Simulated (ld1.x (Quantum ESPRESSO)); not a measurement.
# A TM potential for At, from input to tests, part 2 of 2

Task: generate the file, and judge it by its errors in other configurations, its logarithmic derivatives, its ghosts and its cutoff.

ld1.x (Quantum ESPRESSO) 7.5; LDA (PW92), scalar-relativistic. Step numbers count through all parts.

**3. Transferability test**

Input file At.test.in:

```
 &input
   title='At', zed=85., rel=1, dft='PW', iswitch=2,
   config='[Xe] 4f14 5d10 6s2 6p5'
 /
 &test
   file_pseudo='At.UPF', nconf=10,
   configts(1)='5d10 6s2 6p5',
   configts(2)='5d10 6s2 6p4',
   configts(3)='5d10 6s2 6p3',
   configts(4)='5d10 6s2 6p2',
   configts(5)='5d10 6s2 6p4.5',
   configts(6)='5d10 6s2 6p1',
   configts(7)='5d9 6s2 6p5',
   configts(8)='5d10 6s1 6p5',
   configts(9)='5d10 6s2 6p5', lsdts(9)=1,
   configts(10)='5d10 6s2 6p4', lsdts(10)=1
 /
```

Run with:

```bash
ld1.x < At.test.in > At.test.out
```

At.test.out, the pseudopotential blocks, each with the warnings that came before it:

```text
     ---------------------- Testing the pseudopotential ----------------------

     At
     scalar relativistic calculation

     atomic number is 85.00   valence charge is 17.00
     dft =PW   lsd =0 sic =0 latt =0  beta=0.20 tr2=1.0E-14
     mesh =1285 r(mesh) = 100.21809 xmin = -7.00 dx = 0.01250

     n l     nl             e AE (Ry)        e PS (Ry)    De AE-PS (Ry)
     3 2     5D   1(10.00)       -2.92072       -2.92075        0.00003
     1 0     6S   1( 2.00)       -1.44515       -1.44515       -0.00000
     2 1     6P   1( 5.00)       -0.50336       -0.50336        0.00000

     eps = 2.1E-15  iter = 22

     Etot =  -45711.908467 Ry,  -22855.954233 Ha, -621942.198666 eV
     Etotps =  -229.496917 Ry,    -114.748458 Ha,   -3122.464620 eV

     Ekin =      96.500075 Ry,      48.250038 Ha,    1312.950410 eV
     Encl =    -431.506710 Ry,    -215.753355 Ha,   -5870.947880 eV
     Ehrt =     161.903817 Ry,      80.951908 Ha,    2202.813648 eV
     Ecxc =     -63.378819 Ry,     -31.689410 Ha,    -862.312762 eV
     (Ecc =     -36.570864 Ry,     -18.285432 Ha,    -497.571956 eV)
     Epseu=       6.984721 Ry,       3.492360 Ha,      95.031965 eV

     ---------------------- End of pseudopotential test ----------------------

     ---------------------- Testing the pseudopotential ----------------------

     At
     [...]
     n l     nl             e AE (Ry)        e PS (Ry)    De AE-PS (Ry)
     3 2     5D   1(10.00)       -3.58062       -3.57973       -0.00089
     1 0     6S   1( 2.00)       -2.07148       -2.07189        0.00042
     2 1     6P   1( 4.00)       -1.07993       -1.08023        0.00030

     eps = 9.4E-16  iter = 26

     Etot =  -45711.123006 Ry,  -22855.561503 Ha, -621931.511925 eV
     Etotps =  -228.710915 Ry,    -114.355458 Ha,   -3111.770525 eV
     dEtot_ae =       0.785461 Ry
     dEtot_ps =       0.786002 Ry,   Delta E=      -0.000541 Ry

     [...]
     ---------------------- End of pseudopotential test ----------------------

     ---------------------- Testing the pseudopotential ----------------------

     At
     [...]
     n l     nl             e AE (Ry)        e PS (Ry)    De AE-PS (Ry)
     3 2     5D   1(10.00)       -4.32188       -4.31793       -0.00395
     1 0     6S   1( 2.00)       -2.76352       -2.76411        0.00060
     2 1     6P   1( 3.00)       -1.71689       -1.71734        0.00045

     eps = 1.3E-15  iter = 20

     Etot =  -45709.729682 Ry,  -22854.864841 Ha, -621912.554794 eV
     Etotps =  -227.316487 Ry,    -113.658244 Ha,   -3092.798368 eV
     dEtot_ae =       2.178784 Ry
     dEtot_ps =       2.180429 Ry,   Delta E=      -0.001645 Ry

     [...]
     ---------------------- End of pseudopotential test ----------------------

     BEWARE! Errors in PS-KS equations
     Warning: n=1, l=0 expected 0 nodes, found 1
     Warning: n=2, l=1 expected 0 nodes, found 1
     Warning: n=3, l=2 expected 0 nodes, found 1
     ---------------------- Testing the pseudopotential ----------------------

     At
     [...]
     n l     nl             e AE (Ry)        e PS (Ry)    De AE-PS (Ry)
     3 2     5D   1(10.00)       -5.12873       -6.86911        1.74037  !
     1 0     6S   1( 2.00)       -3.50637       -5.10272        1.59635  !
     2 1     6P   1( 2.00)       -2.40093       -2.41703        0.01610  !

     eps = 2.2E-15  iter = 64

     Etot =  -45707.675329 Ry,  -22853.837665 Ha, -621884.603897 eV
     Etotps =  -223.843452 Ry,    -111.921726 Ha,   -3045.545314 eV
     dEtot_ae =       4.233137 Ry
     dEtot_ps =       5.653465 Ry,   Delta E=      -1.420327 Ry

     [...]
     ---------------------- End of pseudopotential test ----------------------

     ---------------------- Testing the pseudopotential ----------------------

     At
     [...]
     n l     nl             e AE (Ry)        e PS (Ry)    De AE-PS (Ry)
     3 2     5D   1(10.00)       -3.23912       -3.23890       -0.00022
     1 0     6S   1( 2.00)       -1.74879       -1.74900        0.00021
     2 1     6P   1( 4.50)       -0.78296       -0.78311        0.00015

     eps = 5.8E-15  iter = 30

     Etot =  -45711.587828 Ry,  -22855.793914 Ha, -621937.836149 eV
     Etotps =  -229.176088 Ry,    -114.588044 Ha,   -3118.099519 eV
     dEtot_ae =       0.320639 Ry
     dEtot_ps =       0.320829 Ry,   Delta E=      -0.000190 Ry

     [...]
     ---------------------- End of pseudopotential test ----------------------

     BEWARE! Errors in PS-KS equations
     ---------------------- Testing the pseudopotential ----------------------

     At
     [...]
     n l     nl             e AE (Ry)        e PS (Ry)    De AE-PS (Ry)
     3 2     5D   1(10.00)       -5.99137       -6.86911        0.87774  !
     1 0     6S   1( 2.00)       -4.29033       -5.10272        0.81239  !
     2 1     6P   1( 1.00)       -3.12256       -3.14360        0.02104  !

     eps = 9.4E-15  iter = 95

     Etot =  -45704.917775 Ry,  -22852.458888 Ha, -621847.085460 eV
     Etotps =  -222.153000 Ry,    -111.076500 Ha,   -3022.545549 eV
     dEtot_ae =       6.990692 Ry
     dEtot_ps =       7.343916 Ry,   Delta E=      -0.353225 Ry

     [...]
     ---------------------- End of pseudopotential test ----------------------

     BEWARE! Errors in PS-KS equations
     ---------------------- Testing the pseudopotential ----------------------

     At
     [...]
     n l     nl             e AE (Ry)        e PS (Ry)    De AE-PS (Ry)
     3 2     5D   1( 9.00)       -3.94007       -4.88736        0.94729  !
     1 0     6S   1( 2.00)       -2.22910       -2.90575        0.67665  !
     2 1     6P   1( 5.00)       -1.17245       -1.17245        0.00000

     eps = 9.2E-26  iter =  6

     Etot =  -45708.490114 Ry,  -22854.245057 Ha, -621895.689608 eV
     Etotps =   -92.230877 Ry,     -46.115438 Ha,   -1254.865004 eV
     dEtot_ae =       3.418353 Ry
     dEtot_ps =     137.266040 Ry,   Delta E=    -133.847687 Ry

     [...]
     ---------------------- End of pseudopotential test ----------------------

     ---------------------- Testing the pseudopotential ----------------------

     At
     [...]
     n l     nl             e AE (Ry)        e PS (Ry)    De AE-PS (Ry)
     3 2     5D   1(10.00)       -3.69766       -3.70822        0.01055  !
     1 0     6S   1( 1.00)       -2.14583       -2.14867        0.00284
     2 1     6P   1( 5.00)       -1.13140       -1.13188        0.00048

     eps = 6.5E-15  iter = 22

     Etot =  -45710.120079 Ry,  -22855.060040 Ha, -621917.866414 eV
     Etotps =  -227.706648 Ry,    -113.853324 Ha,   -3098.106778 eV
     dEtot_ae =       1.788388 Ry
     dEtot_ps =       1.790268 Ry,   Delta E=      -0.001881 Ry

     [...]
     ---------------------- End of pseudopotential test ----------------------

     ---------------------- Testing the pseudopotential ----------------------

     At
     [...]
     n l     nl             e AE (Ry)        e PS (Ry)    De AE-PS (Ry)
     3 2     5D   1( 5.00)       -2.92405       -2.92442        0.00036
     1 0     6S   1( 1.00)       -1.46023       -1.46052        0.00029
     2 1     6P   1( 3.00)       -0.51948       -0.51964        0.00016
     3 2     5D   2( 5.00)       -2.91515       -2.91458       -0.00057
     1 0     6S   2( 1.00)       -1.42746       -1.42702       -0.00044
     2 1     6P   2( 2.00)       -0.48475       -0.48452       -0.00023

     eps = 4.6E-15  iter = 24

     Etot =  -45711.917131 Ry,  -22855.958566 Ha, -621942.316552 eV
     Etotps =  -229.505682 Ry,    -114.752841 Ha,   -3122.583878 eV
     dEtot_ae =      -0.008664 Ry
     dEtot_ps =      -0.008765 Ry,   Delta E=       0.000101 Ry

     [...]
     ---------------------- End of pseudopotential test ----------------------

     ---------------------- Testing the pseudopotential ----------------------

     At
     [...]
     n l     nl             e AE (Ry)        e PS (Ry)    De AE-PS (Ry)
     3 2     5D   1( 5.00)       -3.58654       -3.58603       -0.00051
     1 0     6S   1( 1.00)       -2.10309       -2.10401        0.00092
     2 1     6P   1( 3.00)       -1.11470       -1.11536        0.00066
     3 2     5D   2( 5.00)       -3.56635       -3.56381       -0.00254
     1 0     6S   2( 1.00)       -2.02894       -2.02815       -0.00078
     2 1     6P   2( 1.00)       -1.03368       -1.03322       -0.00046

     eps = 1.4E-15  iter = 25

     Etot =  -45711.163181 Ry,  -22855.581590 Ha, -621932.058534 eV
     Etotps =  -228.751674 Ry,    -114.375837 Ha,   -3112.325084 eV
     dEtot_ae =       0.745286 Ry
     dEtot_ps =       0.745242 Ry,   Delta E=       0.000044 Ry

     [...]
     ---------------------- End of pseudopotential test ----------------------
```

3 tests gave no usable energy difference (5d10 6s2 6p2; 5d10 6s2 6p1; 5d9 6s2 6p5).

Excitation and ionisation energies from 5d10 6s2 6p5, with the error of the potential. Spin-polarised rows fill open shells by Hund's rule and count from the unpolarised reference.

| valence configuration | charge | ΔE all-electron (eV) | error AE − PS (meV) |
| --- | --- | --- | --- |
| 5d10 6s2 6p4 | +1 | 10.687 | -7.4 |
| 5d10 6s2 6p3 | +2 | 29.644 | -22 |
| 5d10 6s2 6p4.5 | +0.5 | 4.363 | -2.6 |
| 5d10 6s1 6p5 | +1 | 24.332 | -26 |
| 5d10 6s2 6p5 (spin-polarised) | 0 | -0.118 | +1.4 |
| 5d10 6s2 6p4 (spin-polarised) | +1 | 10.140 | +0.6 |

**4. Does it scatter like the atom?**

Taken from the files of the generation run. The phase is arctan(r·u′/u) with u = r·R, unwrapped, with energies in Ry. A pole is an energy at which the radial function vanishes at the test radius. The pseudo phase is shifted by a multiple of π to meet the all-electron one at the reference energy. Levels narrower than the energy grid can be missing from the poles. The last column is the largest difference on the grid between −1 and +1 Ry.

```tsv
channel	radius (bohr)	reference (Ry)	poles AE	poles PS	window around the reference with phases within 0.05 rad (Ry)	largest difference near zero (rad)
s	2.46	-1.45	-0.28	-0.28	below 2.9	0.002
p	2.46	-0.50	1.73	-2.54, 1.75	-2.4 to 4.9	0.002
d	2.46	-2.92	-2.83, 4.83	-2.83, 4.74	the whole range	0.018
```

Phases (rad) along the scan:

| E (Ry) | d AE | d PS | s AE | s PS |
| --- | --- | --- | --- | --- |
| -5.00 | 1.376 | 1.376 | 1.342 | 1.343 |
| -4.48 | 1.360 | 1.360 | 1.319 | 1.319 |
| -3.96 | 1.334 | 1.334 | 1.285 | 1.285 |
| -3.44 | 1.273 | 1.273 | 1.232 | 1.232 |
| -2.92 | -1.332 | -1.332 | 1.135 | 1.136 |
| -2.40 | -1.749 | -1.749 | 0.897 | 0.897 |
| -1.88 | -1.805 | -1.805 | -0.052 | -0.052 |
| -1.36 | -1.850 | -1.850 | -1.166 | -1.166 |
| -0.84 | -1.905 | -1.905 | -1.451 | -1.451 |
| -0.32 | -1.984 | -1.985 | -1.565 | -1.565 |
| 0.20 | -2.119 | -2.123 | -1.633 | -1.634 |
| 0.72 | -2.401 | -2.411 | -1.685 | -1.687 |
| 1.24 | -3.074 | -3.103 | -1.735 | -1.738 |
| 1.76 | -3.911 | -3.935 | -1.790 | -1.796 |
| 2.28 | -4.304 | -4.317 | -1.862 | -1.876 |
| 2.80 | -4.478 | -4.487 | -1.973 | -2.009 |
| 3.32 | -4.574 | -4.580 | -2.181 | -2.295 |
| 3.84 | -4.635 | -4.641 | -2.672 | -3.054 |
| 4.36 | -4.680 | -4.686 | -3.574 | -3.960 |
| 4.88 | -4.716 | -4.722 | -4.131 | -4.323 |

**5. Plane-wave convergence, by spherical Bessel functions**

A separate test, outside the generator: the pseudo-atom's Hamiltonian at the reference potential is diagonalised in spherical Bessel functions j_l(qr) that vanish at 20 bohr, with q² up to the cutoff.

All-electron valence levels (Ry): 6s -1.4451, 6p -0.5034, 5d -2.9207. The lowest levels of each channel (Ry) by cutoff; the last column sums, over occupied levels, occupation times the distance from the level at 400 Ry. A positive value at high cutoff is not a bound level.

| cutoff (Ry) | s #1 | s #2 | p #1 | p #2 | d #1 | f #1 | Σ f·Δε (mRy) |
| --- | --- | --- | --- | --- | --- | --- | --- |
| 8 | -1.3619 | -0.0454 | -0.4926 | 0.0281 | -0.4562 | 0.1148 | 24865.4 |
| 18 | -4.4017 | -1.2869 | -0.5033 | 0.0280 | -1.8257 | 0.1148 | 11266.4 |
| 40 | -7.4849 | -1.4368 | -2.4000 | -0.5033 | -2.8578 | 0.1148 | 646.1 |
| 60 | -7.5153 | -1.4409 | -2.5539 | -0.5034 | -2.9195 | 0.1148 | 21.0 |
| 70 | -7.5232 | -1.4431 | -2.5554 | -0.5034 | -2.9202 | 0.1148 | 9.6 |
| 110 | -7.5273 | -1.4444 | -2.5570 | -0.5034 | -2.9207 | 0.1148 | 2.0 |
| 140 | -7.5276 | -1.4447 | -2.5572 | -0.5034 | -2.9207 | 0.1148 | 0.8 |
| 180 | -7.5281 | -1.4450 | -2.5572 | -0.5034 | -2.9207 | 0.1148 | 0.2 |
| 400 | -7.5283 | -1.4451 | -2.5572 | -0.5034 | -2.9207 | 0.1148 | 0.0 |

The sum stays within 10 mRy from 70 Ry and within 1 mRy from 140 Ry. The sum leaves out empty levels, which can need more. Ghost test: ghost states, bound below the all-electron valence or empty levels of the same l: s at -102.4 eV, p at -34.8 eV.

**6. Summary of results**

This closing draws on all 2 parts.

| quantity | value |
| --- | --- |
| cutoffs for 10 and 1 mRy, occupied levels | 70 Ry and 140 Ry |
| bound ghosts | s at -102.43 eV, p at -34.79 eV |
| largest test error (AE − PS), unpolarised tests | -26 meV, for 5d10 6s1 6p5 (3 tests unsolved) |
| largest phase difference near zero energy, channels read | 0.018 rad |

What this shows: It has a bound ghost (s, p), a state that the atom doesn't have, and that rules the file out. The worst unpolarised test, 5d10 6s1 6p5, is off by 26 meV on 24.3 eV; by total energies transferability rates as fair where solved. Of the tests 3 gave no usable energy difference, which is a warning in itself. It counts as of middling hardness, with 70 Ry needed at the looser tolerance. The slowest occupied level is 6s: taken alone it needs 110 Ry to come within 1 mRy, against 70 Ry for 5d. Near zero energy the phases of the channels with partial waves agree within 0.018 rad. The pseudo curves have a pole with no partner nearby in the atom's: p at -2.54 Ry. These are tests on the free atom; a crystal test is still owed.

Run time: the calculation behind this needed 2.9 s of wall time on one thread of Arm Neoverse V1. The machine was shared with other jobs.
